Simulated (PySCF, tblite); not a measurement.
# C3H8F2Ge: geometry, infrared bands and NMR shifts

Wanted: the infrared bands and NMR shifts of C3H8F2Ge (`FC[C@H](F)[CH2][GeH3]`), by calculation.

Computed with tblite 0.8.0 and PySCF 2.14.0, with density-fitted response routines of our own, on a single molecule in the gas phase. Atoms count from 0, in the outputs and in this text.

### 1 Starting geometry

14 atoms, charge 0, multiplicity 1; geometry from: force field or distance geometry start.

Bonds of the start (Å): F0–C1 1.39, C1–C2 1.49, C2–F3 1.38, C2–C4 1.52, C4–Ge5 1.93, C1–H6 1.12, C1–H7 1.11, C2–H8 1.09, C4–H9 1.10, C4–H10 1.10, Ge5–H11 1.56, Ge5–H12 1.55, Ge5–H13 1.55.

### 2 Geometry optimisation with GFN2-xTB

The job: settings as JSON, then the geometry in Å.

```
{"job": {"kind": "relax", "xc": "GFN2-xTB", "basis": "xTB"}, "charge": 0, "multiplicity": 1}
F      2.192900     0.516700    -1.494300
C      1.986600     0.477200    -0.117500
C      0.532500     0.559600     0.197900
F      0.410600     0.518100     1.573000
C     -0.241000    -0.633200    -0.334900
Ge    -2.109800    -0.402400     0.103300
H      2.372500    -0.535400     0.178900
H      2.514100     1.295200     0.406400
H      0.146200     1.530500    -0.124800
H     -0.073000    -0.841700    -1.399600
H      0.108600    -1.522500     0.218700
H     -2.991300    -1.538100    -0.492200
H     -2.617100     0.974600    -0.385000
H     -2.232600    -0.399200     1.647800
```

Run with:

```
> OMP_NUM_THREADS=1 python probes_run.py task.json out
```

The driver reads the jobs from task.json and runs them one after another.

The program printed:

```text
step      E/eV     max force
  0    -595.25514    1.602
  1    -595.34724    0.728
  2    -595.39786    0.472
  3    -595.42174    0.398
  4    -595.43638    0.371
  5    -595.44448    0.223
  6    -595.45143    0.270
  7    -595.45775    0.233
  8    -595.46388    0.285
  9    -595.46850    0.216
 10    -595.47172    0.136
 11    -595.47406    0.137
 12    -595.47583    0.101
 13    -595.47721    0.087
 14    -595.47837    0.119
 15    -595.47945    0.117
 16    -595.48051    0.081
 17    -595.48133    0.078
 18    -595.48181    0.059
 19    -595.48213    0.051
 20    -595.48249    0.054
 21    -595.48295    0.061
 22    -595.48345    0.068
 23    -595.48390    0.062
 24    -595.48426    0.052
 25    -595.48461    0.049
 26    -595.48498    0.057
 27    -595.48537    0.069
 28    -595.48575    0.060
 29    -595.48612    0.051
 30    -595.48653    0.054
 31    -595.48704    0.061
 32    -595.48767    0.071
 33    -595.48839    0.066
 34    -595.48919    0.074
 35    -595.49013    0.087
 36    -595.49142    0.094
 37    -595.49315    0.091
 38    -595.49458    0.079
 39    -595.49527    0.061
 40    -595.49576    0.041
 41    -595.49609    0.035
 42    -595.49629    0.035
 43    -595.49651    0.031
 44    -595.49669    0.023
 45    -595.49679    0.020
 46    -595.49686    0.020
 47    -595.49693    0.021
 48    -595.49702    0.020
 49    -595.49711    0.021
 50    -595.49718    0.019
 51    -595.49724    0.021
 52    -595.49732    0.024
 53    -595.49745    0.030
 54    -595.49764    0.037
 55    -595.49787    0.039
 56    -595.49813    0.043
 57    -595.49839    0.040
 58    -595.49866    0.037
 59    -595.49891    0.032
 60    -595.49907    0.035
 61    -595.49919    0.033
 62    -595.49933    0.027
 63    -595.49949    0.022
 64    -595.49960    0.022
 65    -595.49966    0.021
 66    -595.49972    0.022
 67    -595.49980    0.024
 68    -595.49994    0.026
 69    -595.50010    0.030
 70    -595.50025    0.032
 71    -595.50044    0.034
 72    -595.50068    0.036
 73    -595.50108    0.046
 74    -595.50159    0.056
 75    -595.50203    0.045
 76    -595.50230    0.041
 77    -595.50250    0.040
 78    -595.50266    0.032
 79    -595.50281    0.022
 80    -595.50289    0.020
 81    -595.50295    0.016
 82    -595.50300    0.014
 83    -595.50303    0.014
 84    -595.50306    0.013
 85    -595.50308    0.010
 86    -595.50310    0.007
```

The steps of the relaxation: (not every step is listed)

| step | energy from step 0 (eV) | largest force (eV/Å) |
| --- | --- | --- |
| 0 | 0.0000 | 1.6018 |
| 1 | -0.0921 | 0.7275 |
| 2 | -0.1427 | 0.4722 |
| 3 | -0.1666 | 0.3981 |
| 4 | -0.1812 | 0.3707 |
| 5 | -0.1893 | 0.2228 |
| 6 | -0.1963 | 0.2702 |
| 7 | -0.2026 | 0.2328 |
| 8 | -0.2087 | 0.2845 |
| 15 | -0.2243 | 0.1173 |
| 22 | -0.2283 | 0.0680 |
| 29 | -0.2310 | 0.0506 |
| 36 | -0.2363 | 0.0943 |
| 43 | -0.2414 | 0.0310 |
| 50 | -0.2420 | 0.0194 |
| 57 | -0.2432 | 0.0400 |
| 64 | -0.2445 | 0.0223 |
| 71 | -0.2453 | 0.0339 |
| 78 | -0.2475 | 0.0319 |
| 81 | -0.2478 | 0.0158 |
| 82 | -0.2479 | 0.0136 |
| 83 | -0.2479 | 0.0140 |
| 84 | -0.2479 | 0.0130 |
| 85 | -0.2479 | 0.0101 |
| 86 | -0.2480 | 0.0072 |

Close pairs (by a distance rule), those that changed most:

| bond | before (Å) | after (Å) | change (Å) |
| --- | --- | --- | --- |
| Ge5–H13 | 1.549 | 1.488 | -0.062 |
| Ge5–H11 | 1.556 | 1.495 | -0.061 |
| Ge5–H12 | 1.547 | 1.493 | -0.054 |
| C4–Ge5 | 1.933 | 1.978 | +0.045 |
| C1–C2 | 1.490 | 1.527 | +0.037 |
| C1–H6 | 1.123 | 1.095 | -0.028 |
| F0–C1 | 1.393 | 1.369 | -0.024 |
| C4–H10 | 1.104 | 1.091 | -0.013 |

The final coordinates are the input of the step that follows.

### 3 Vibrational analysis with GFN2-xTB

The job: settings as JSON, then the geometry in Å.

```
{"job": {"kind": "ir", "xc": "GFN2-xTB", "basis": "xTB"}, "charge": 0, "multiplicity": 1}
F      2.441233     0.340874    -1.313693
C      2.033011     0.414420    -0.009296
C      0.517350     0.595626     0.039443
F      0.172707     0.844161     1.362222
C     -0.272667    -0.603972    -0.438472
Ge    -2.120750    -0.448629     0.249928
H      2.336344    -0.515053     0.483700
H      2.541394     1.270071     0.447599
H      0.233869     1.497609    -0.516419
H     -0.239942    -0.647591    -1.525834
H      0.178400    -1.521704    -0.057474
H     -3.003030    -1.440779    -0.438327
H     -2.653253     0.919810    -0.020047
H     -2.165343    -0.705315     1.714505
```

The program printed:

```text
mode    cm-1     km/mol
  1      52.4      2.06
  2      68.3      6.81
  3     128.5      1.22
  4     161.9      4.29
  5     192.6     11.35
  6     373.7     20.19
  7     406.8      2.87
  8     464.4     20.34
  9     488.1     37.97
 10     518.0     37.16
 11     659.9     64.03
 12     773.1    337.68
 13     781.7    113.93
 14     857.4     99.46
 15     860.8     94.96
 16     888.6     10.12
 17     957.2     57.53
 18    1038.2     80.82
 19    1068.8     27.91
 20    1107.4     16.47
 21    1146.5      5.56
 22    1185.6     31.72
 23    1224.3      3.40
 24    1262.0     14.84
 25    1309.0     19.13
 26    1325.4      0.30
 27    1443.3      1.82
 28    1448.9      3.43
 29    2009.8    136.70
 30    2086.6    452.05
 31    2120.9    396.50
 32    2919.1     16.80
 33    2951.4     19.41
 34    2955.1     24.14
 35    2969.4     42.27
 36    3000.9     16.36
```

The strongest bands and the atoms that carry them (share of the mass-weighted mode):

| cm⁻¹ | km/mol | atoms |
| --- | --- | --- |
| 773 | 337.7 | H12 34 %, H13 31 %, H11 31 % |
| 782 | 113.9 | C4 28 %, H9 25 %, H10 20 % |
| 857 | 99.5 | H12 49 %, H13 26 %, H11 19 % |
| 861 | 95.0 | H11 40 %, H13 39 %, H12 13 % |
| 1038 | 80.8 | C2 34 %, C1 24 %, F0 11 % |
| 2010 | 136.7 | H11 50 %, H12 35 %, H13 15 % |
| 2087 | 452.1 | H12 53 %, H11 44 % |
| 2121 | 396.5 | H13 83 %, H12 11 % |

### 4 NMR shieldings: PBE0/pcSseg-1

The job, as its differences from that of step 3:

```diff
@@ -1,2 +1,2 @@
-{"job": {"kind": "ir", "xc": "GFN2-xTB", "basis": "xTB"}, "charge": 0, "multiplicity": 1}
+{"job": {"kind": "nmr", "xc": "PBE0", "basis": "pcSseg-1"}, "charge": 0, "multiplicity": 1}
 F      2.441233     0.340874    -1.313693
```

Level: GIAO PBE0/pcSseg-1 NMR shielding, non-relativistic, gas phase.

The program printed:

```text
coarse grid: 53336 points
cycle   1  E = -2394.8602797479  dE = -1.722e-01  |g| = 1.023e+00  |ddm| = 3.244e+00
cycle   2  E = -2394.8000589313  dE =  6.022e-02  |g| = 1.167e+00  |ddm| = 1.089e+00
cycle   3  E = -2394.9532177554  dE = -1.532e-01  |g| = 1.379e-01  |ddm| = 6.988e-01
cycle   4  E = -2394.9556867320  dE = -2.469e-03  |g| = 5.612e-02  |ddm| = 9.176e-02
cycle   5  E = -2394.9560656317  dE = -3.789e-04  |g| = 5.500e-03  |ddm| = 3.485e-02
cycle   6  E = -2394.9560709493  dE = -5.318e-06  |g| = 2.297e-03  |ddm| = 6.056e-03
final grid: 112848 points
cycle   7  E = -2394.9560805645  dE =  9.016e-07  |g| = 3.197e-03  |ddm| = 4.042e-03
cycle   8  E = -2394.9560785631  dE =  2.001e-06  |g| = 4.587e-03  |ddm| = 5.463e-03
cycle   9  E = -2394.9560825987  dE = -4.036e-06  |g| = 2.501e-04  |ddm| = 3.177e-03
cycle  10  E = -2394.9560826083  dE = -9.607e-09  |g| = 2.043e-05  |ddm| = 1.629e-04
cycle  11  E = -2394.9560826083  dE = -6.912e-11  |g| = 4.294e-06  |ddm| = 1.750e-05
converged SCF energy = -2394.9560826083

GIAO shielding tensors (ppm)
atom      isotropic    diamagn.    paramagn.     s11        s22        s33       span
  0 F      433.929     471.839     -37.910    395.631    434.149    472.007     76.376
  1 C       97.047     241.129    -144.082     70.226     80.729    140.186     69.960
  2 C       93.982     244.623    -150.642     58.978     79.858    143.109     84.132
  3 F      383.402     476.102     -92.700    333.988    382.014    434.203    100.214
  4 C      167.483     252.839     -85.356    151.145    160.373    190.930     39.785
  5 Ge    1576.283    2754.425   -1178.143   1514.804   1547.325   1666.719    151.914
  6 H       27.304      28.621      -1.316     23.890     28.094     29.928      6.038
  7 H       26.569      27.512      -0.943     22.684     27.402     29.621      6.937
  8 H       26.901      30.932      -4.031     24.252     25.788     30.664      6.413
  9 H       30.081      31.182      -1.101     24.426     29.275     36.541     12.114
 10 H       30.397      31.907      -1.510     25.533     29.460     36.197     10.664
 11 H       28.195      28.492      -0.297     21.541     22.588     40.458     18.917
 12 H       28.138      28.906      -0.768     21.457     23.349     39.607     18.149
 13 H       28.051      28.967      -0.916     20.967     23.687     39.498     18.531
```

It took 47 s on 1 thread of Arm Neoverse N1, shared host; peak memory 0.82 GiB.

Shifts follow as δ = σ(reference) − σ, with reference shieldings (ppm) from runs at the same level and on the same kind of geometry: ¹H TMS 31.72, ¹³C TMS 186.9, ¹⁹F CFCl3 170.9, ⁷³Ge GeMe4 1331. The references are single molecules in the gas phase, so shifts against H2O, NH3, PH3, H3PO4 or CFCl3 are not on the usual liquid scales and can be off by tens of ppm. Atoms listed in one row are averaged.

| atoms | environment | σ (ppm) | δ (ppm) |
| --- | --- | --- | --- |
| C2 | sp3 CH bonded to F | 94.0 | 92.9 |
| C1 | sp3 CH2 bonded to F | 97.0 | 89.9 |
| C4 | sp3 CH2 bonded to Ge | 167.5 | 19.4 |
| H7 | hydrogen on an sp3 CH2 bonded to F | 26.57 | 5.15 |
| H8 | hydrogen on an sp3 CH bonded to F | 26.90 | 4.82 |
| H6 | hydrogen on an sp3 CH2 bonded to F | 27.30 | 4.41 |
| H11, H12, H13 | hydrogen on a germanium bonded to C | 28.13 | 3.59 |
| H9 | hydrogen on an sp3 CH2 bonded to Ge | 30.08 | 1.64 |
| H10 | hydrogen on an sp3 CH2 bonded to Ge | 30.40 | 1.32 |
| F3 | fluorine on an sp3 carbon | 383.4 | -212.5 |
| F0 | fluorine on an sp3 carbon | 433.9 | -263.0 |
| Ge5 | germanium bonded to C, 3 H | 1576 | -245 |

The run also stored atomic charges by several schemes (e):

| atoms | Mulliken | IAO | Hirshfeld | ESP fit |
| --- | --- | --- | --- | --- |
| F0 | -0.34 | -0.32 | -0.11 | -0.23 |
| C1 | 0.21 | 0.04 | 0.02 | -0.06 |
| C2 | 0.09 | 0.17 | 0.06 | 0.34 |
| F3 | -0.34 | -0.33 | -0.10 | -0.29 |
| C4 | -0.50 | -0.52 | -0.16 | -0.32 |
| Ge5 | 0.27 | 0.49 | 0.30 | 0.26 |

Mayer bond orders: F0–C1 0.89, C1–C2 1.03, C2–F3 0.84, C2–C4 0.99, C4–Ge5 0.90.

The fields below are evaluated on a grid from the run's orbitals.

Frontier orbitals at PBE0/pcSseg-1, with the share of their density that lies nearest to each atom:

| orbital | energy (eV) | lies on |
| --- | --- | --- |
| HOMO | -8.78 | C4 28 %; Ge5 13 %; C1, C2 about 9 % each |
| LUMO | 1.13 | 5 H atoms about 11 % each; Ge5 10 %; C4 9 % |

ELF in a plane through or near 6 of the atoms.

Ten even steps from '0' (0.00) to '9' (1.00):
```
0000000000000000000000000000
0000000000000000000000000000
0000000000000000000000000000
0000000000012210000000000000
0000000100046652000000000000
0000038950058885001110000000
0000199991037775002321000000
0000399995237641022232100000
0000179996851430213412100000
0000003621972885716533320000
0000001322877986817625752000
0000013464325634851259996000
0000035652003522653699998000
0000025663002676421699997000
0000002431001344200299992000
0000000000000111000047620000
0000000000000000000000000000
0000000000000000000000000000
0000000000000000000000000000
0000000000000000000000000000
```
The map spans 11.6 Å across and 8.2 Å up, centred on the molecule. Atoms in the plane (x, y in Å): C1 (-2.1, 0.1), C2 (-0.6, 0.4), C4 (0.4, -0.7), Ge5 (2.2, 0.1), H7 (-2.7, 0.9), H11 (3.2, -1.0).

log10 of the density (e/Å³) in the same plane.

Ten even steps from ' ' (-4.0) to '@' (2.3):
```
                                                        
                                                        
                      ..::::::..    ......              
            ........::----==----::..::::::....          
        ....::::::::--==++++++==--::::--::::::..        
        ..::--==----==++******++==----------::::..      
      ..::--==++++====++**##**++============--::..      
      ..--==++****++++********++==++++++++==--::::..    
      ..--==++**************++++++++####**++==--::..    
      ..::==++**####**********++++**%%@@##++==--::..    
      ..::--++**####****************%%@@**++++==--::..  
      ..::==++******++++++**####************++==--::..  
      ..--==++****++====++********++++++****++==--::..  
        ::====++++++======++****++======++++++==--::    
        ..--========----====++++==------======--::..    
          ..::----::::::----==------::::------::..      
              ..........::::::::::::..::::::....        
                        ............    ....            
                                                        
                                                        
```
The map spans 11.6 Å across and 8.2 Å up, centred on the molecule. Atoms in the plane (x, y in Å): C1 (-2.1, 0.1), C2 (-0.6, 0.4), C4 (0.4, -0.7), Ge5 (2.2, 0.1), H7 (-2.7, 0.9), H11 (3.2, -1.0).

On the surface of density 0.002 e/bohr³ the electrostatic potential runs from -0.83 V near F0 to 0.99 V near H6.

### 5 Outcome

| quantity | value |
| --- | --- |
| strongest single infrared mode (GFN2-xTB) | 2087 cm⁻¹, 452 km/mol |
| zero-point energy (GFN2-xTB) | 61.8 kcal/mol |
| ¹³C shifts against TMS (PBE0/pcSseg-1) | 92.9, 89.9, 19.4 ppm |
| ¹H shifts against TMS (PBE0/pcSseg-1, means over atoms taken as alike) | 5.15, 4.82, 4.41, 3.59, 1.64, 1.32 ppm |
| ¹⁹F shifts against CFCl3 (PBE0/pcSseg-1) | -212.5, -263.0 ppm |
| ⁷³Ge shifts against GeMe4 (PBE0/pcSseg-1) | -245 ppm |
| surface potential, least and greatest | -0.83 V and 0.99 V |

Over 86 steps the energy fell by 0.248 eV; of the close pairs, Ge5–H13 changed most, 1.549 to 1.488 Å. All 36 modes are real, so the xTB geometry is a minimum. The strongest single mode, at 2087 cm⁻¹, moves mainly H12 and H11. Unscaled tight-binding wavenumbers are off by several per cent, some by more. Its intensities can rank the bands wrongly. At PBE0/pcSseg-1: Shielding is most anisotropic at Ge5 (span 152 ppm, paramagnetic term -1178 ppm). Spin-orbit coupling is left out, which matters for shieldings and couplings at and beside the heavy atoms.
